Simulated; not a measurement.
# WAu (F-43m): reference runs

Aim: a first look at WAu with PBE, on the cell as given.

Everything below comes from runs of the program. Logs are shortened: lines on timing, memory, paths and dates and some standing lists are left out, and cuts for length are marked.

## Step 1: The cell of the first run

The structure is cubic, space group F-43m (No. 216). Conventional cell: a = 5.496 Å, b = 5.496 Å, c = 5.496 Å, α = 90.00°, β = 90.00°, γ = 90.00°. W (site symmetry -43m) has 4 Au at 2.38 Å as nearest neighbours. Au (site symmetry -43m) has 4 W at 2.38 Å as nearest neighbours.

The cell was built by a generator and needn't be a form met in nature.

## Step 2: Single point, PBE (as made, not relaxed: species swapped into the CdSe type (F-43m, No. 216))

The input, input.yaml:

```yaml
crystal:
  lattice:
    - [0.0, 2.74797926, 2.74797926]
    - [2.74797926, 0.0, 2.74797926]
    - [2.74797926, 2.74797926, 0.0]
  atoms:
    - { symbol: W, position: [0.0, 0.0, 0.0] }
    - { symbol: Au, position: [0.75, 0.75, 0.75] }
hamiltonian:
  xc: pbe
  pseudopotentials: { kind: paw }
kpoints:
  mp_grid: { grid: [8, 8, 8] }
scf:
  occupations: { method: fermi_dirac, width: 0.05 }
output:
  forces: true
  stress: true
  eigenvalues: true
```

Potentials or basis: built-in PAW.

Run with:

```bash
dft run input.yaml --threads 2 --pin off --max-ram 5632MiB --backend cpu --events-out ev --progress --plain --runs-dir out
```

The program printed:

```text
Warning: RAYON_NUM_THREADS=2 ignored (pool sized by the plan → 2); use --threads N
Engine: dft, x86_64-unknown-linux-gnu
Pseudopotentials: kind: paw
Pseudopotential: W, paw, valence charge 14, recommended cutoff 420 eV (normal), W.paw
Pseudopotential: Au, paw, valence charge 19, recommended cutoff 420 eV (normal), Au.paw
Functional definition: PBE
  parameter kappa = 0.804
  parameter beta = 0.06672455060314922
  exchange = pbe_x(kappa = kappa, mu = beta*pi^2/3)
  correlation = pbe_c(beta = beta)
Crystal: 2 atoms, lattice volume = 41.502 Å³
Basis set: ecut = 420 eV, 869 PW (Γ), exchange–correlation on 54×54×54 points (8 copies of the dense FFT grid, shifted against one another)
Bands: 21, of which v1, the nominal top of the filled ones, is band 17 counted from 1 (16 counted from 0)
Symmetry: 24 space group operations
Space group: F-43m (ITA 216), of the structure as read, at distance tolerance 3.5e-5 Å
k-points: 29 of 512 (time reversal used)
Non-local potential: W, projectors of the file, l = 0: 3, l = 1: 2, l = 2: 2, l = 3: 1
Non-local potential: Au, projectors of the file, l = 0: 3, l = 1: 2, l = 2: 2, l = 3: 1
PAW form: soft (Blöchl's): semilocal exchange-correlation on the pseudo side does not see the compensation charge
PAW one-centre angular grid: W, 590 points (default); XC on 64 Gauss nodes
PAW one-centre angular grid: Au, 590 points (default); XC on 64 Gauss nodes
Initial density: superposition of atomic densities (neutral atoms: chi_scale 0, normalization atom), corrected by the library's trained network
Initial wavefunctions: pseudopotential atomic-orbital guess
Functional: x = pbe(κ = 0.804, μ = 0.2195149727645171), c = pbe(β = 0.06672455060314922)
SCF iter   1: F=—  HF=-23529.653211 eV  |F-HF|=—  |Δ(HF+E_count)|=         —  Δρ=1.02e-2  dr2=6.38e-2  ethr=1.77e-3  ⟨swp⟩=5.9  Hψ=2706  notcnv=0
preconditioner: auto → Kerker (q_TF=auto, 2.626 Å⁻¹)  [metal: Δε(μ)=0.091 eV  Ē_g=8.031 eV  σ=0.050 eV  W_gap=0.42  n_scr=14 (ndim 8)  ℏωp=23.8 eV  f_vac=0.000  D(μ)=1.85/eV (n_scr^D=14)]
SCF iter   2: F=—  HF=-23529.641694 eV  |F-HF|=—  |Δ(HF+E_count)|=   1.15e-2  Δρ=3.50e-3  dr2=5.12e-3  ethr=1.93e-4  ⟨swp⟩=2.0  Hψ=965  notcnv=0  defer=1
SCF iter   3: F=—  HF=-23529.641005 eV  |F-HF|=—  |Δ(HF+E_count)|=   6.89e-4  Δρ=1.43e-3  dr2=9.58e-4  ethr=1.55e-5  ⟨swp⟩=2.0  Hψ=688  notcnv=0  defer=1
SCF iter   4: F=—  HF=-23529.640939 eV  |F-HF|=—  |Δ(HF+E_count)|=   6.64e-5  Δρ=3.92e-4  dr2=1.07e-4  ethr=2.90e-6  ⟨swp⟩=2.6  Hψ=996  notcnv=0  defer=1
SCF iter   5: F=—  HF=-23529.640935 eV  |F-HF|=—  |Δ(HF+E_count)|=   3.37e-6  Δρ=1.14e-4  dr2=7.12e-6  ethr=3.24e-7  ⟨swp⟩=2.2  Hψ=775  notcnv=0  defer=1
SCF iter   6: F=—  HF=-23529.640929 eV  |F-HF|=—  |Δ(HF+E_count)|=   6.74e-6  Δρ=2.96e-5  dr2=4.03e-7  ethr=2.16e-8  ⟨swp⟩=2.3  Hψ=875  notcnv=0  defer=1
SCF iter   7: F=-23529.640929 eV  HF=-23529.640929 eV  |F-HF|=1.79e-9  |Δ(HF+E_count)|=   1.76e-7  Δρ=5.54e-6  dr2=1.83e-8  ethr=3.03e-10  ⟨swp⟩=5.7  Hψ=2451  notcnv=0
SCF 1 converged in 7 iterations: F = -23529.640929 eV  dr2 = 1.83e-8
SCF converged after 7 iterations
Free energy (F): -23529.640929 eV
Harris-Foulkes:  -23529.640929 eV  (|F-HF|=1.79e-9)
Internal energy: -23529.624740 eV  (E = F + TS)
E sigma→0 (E₀):  -23529.632834 eV
Entropy (-TS):   -0.016189 eV (-8.095 meV/atom)
Fermi energy:    16.433897 eV
--- Per-component energies (eV) ---
  E_band       = -487.043036
  E_kinetic    = 1059.509814
  E_local      = -3366.971970  (includes V_loc(G=0)·N_el)
  E_nonlocal   = 71.442811
  E_hartree    = 1374.339593
  E_xc         = -496.276366
  E_vxc        = -515.896033  (∫ρ·V_xc dr)
  E_paw        = -18267.284900  (= ΣΔE_a)
  E_vpaw       = -483.813333  (= ΣTr[D̂ρ^β])
  E_aug_tail   = 0.001294  (compensation charges beyond the density's cutoff)
  E_ewald      = -3904.385016
  E_smearing   = -0.016189  (= −TS)
  E_closure    = 0.000000  (closes the sum)
  Σ components = -23529.640929   (vs F -23529.640929, Δ=0.00e0)
--- Forces (eV/Å), atoms counted from 1 ---
  atom   1  W     -0.00000000     0.00000000     0.00000000
  atom   2  Au     0.00000000    -0.00000000     0.00000000
  max |Σ_I F_I| component: 7.40e-17 eV/Å
--- Stress (GPa, compression-positive) ---
       32.722970      -0.000000      -0.000000
       -0.000000      32.722970       0.000000
       -0.000000       0.000000      32.722970
  P = ⅓ Tr σ = 32.7230 GPa (327.230 kbar)
--- Band table (eV; the first three rows and the last of 29) ---
  k-point 0: bands = ["-91.1678", "-57.5218", "-42.5809", "-42.5809", "-42.5809", "-21.8689", "-21.8689", "-21.8689", "7.9373", "9.7497", "9.7497", "10.0952", "10.0952", "10.0952", "15.5755", "15.5755", "15.5755", "18.5611", "18.5611", "25.6489", "28.1832"]
  k-point 1: bands = ["-91.1678", "-57.5222", "-42.5812", "-42.5812", "-42.5800", "-21.8728", "-21.8679", "-21.8679", "8.2175", "9.6584", "9.6584", "10.0553", "10.2172", "10.2172", "15.2521", "15.6411", "15.6411", "18.4944", "18.4944", "25.8486", "26.3779"]
  k-point 2: bands = ["-91.1678", "-57.5231", "-42.5819", "-42.5819", "-42.5778", "-21.8821", "-21.8656", "-21.8656", "8.9096", "9.6140", "9.6140", "10.0382", "10.3111", "10.3111", "14.6187", "15.8372", "15.8372", "18.3626", "18.3626", "23.1465", "25.7600"]
  k-point 28: bands = ["-91.1678", "-57.5254", "-42.5866", "-42.5855", "-42.5678", "-21.8993", "-21.8682", "-21.8559", "9.1932", "9.2382", "9.8233", "10.4374", "10.5519", "12.1013", "14.6443", "15.1701", "17.6306", "18.5648", "18.9565", "19.1833", "19.5354"]
```

Wall time 2.4 s (2 threads of Intel Xeon at 2.50GHz (Skylake/Cascade Lake), shared host); peak memory 0.35 GiB.

What came out:

| Property | Result |
| --- | --- |
| Free energy | -23529.6409 eV |
| Pressure | 32.7 GPa |
| Band gap on the k mesh | none (metal or under the smearing width) |

Levels at points of the mesh, in eV from the Fermi level:
```csv
k point,band 15,band 16,band 17,band 18,band 19,band 20
"(0.00, 0.00, 0.00)",-0.86,-0.86,-0.86,2.13,2.13,9.22
"(0.00, 0.00, -0.50)",-2.21,-0.22,-0.22,1.82,1.82,2.62
"(0.00, -0.50, -0.50)",-3.20,0.38,1.48,1.99,1.99,3.68
```

Caveat: the pressure on the cell as given is tens of GPa.
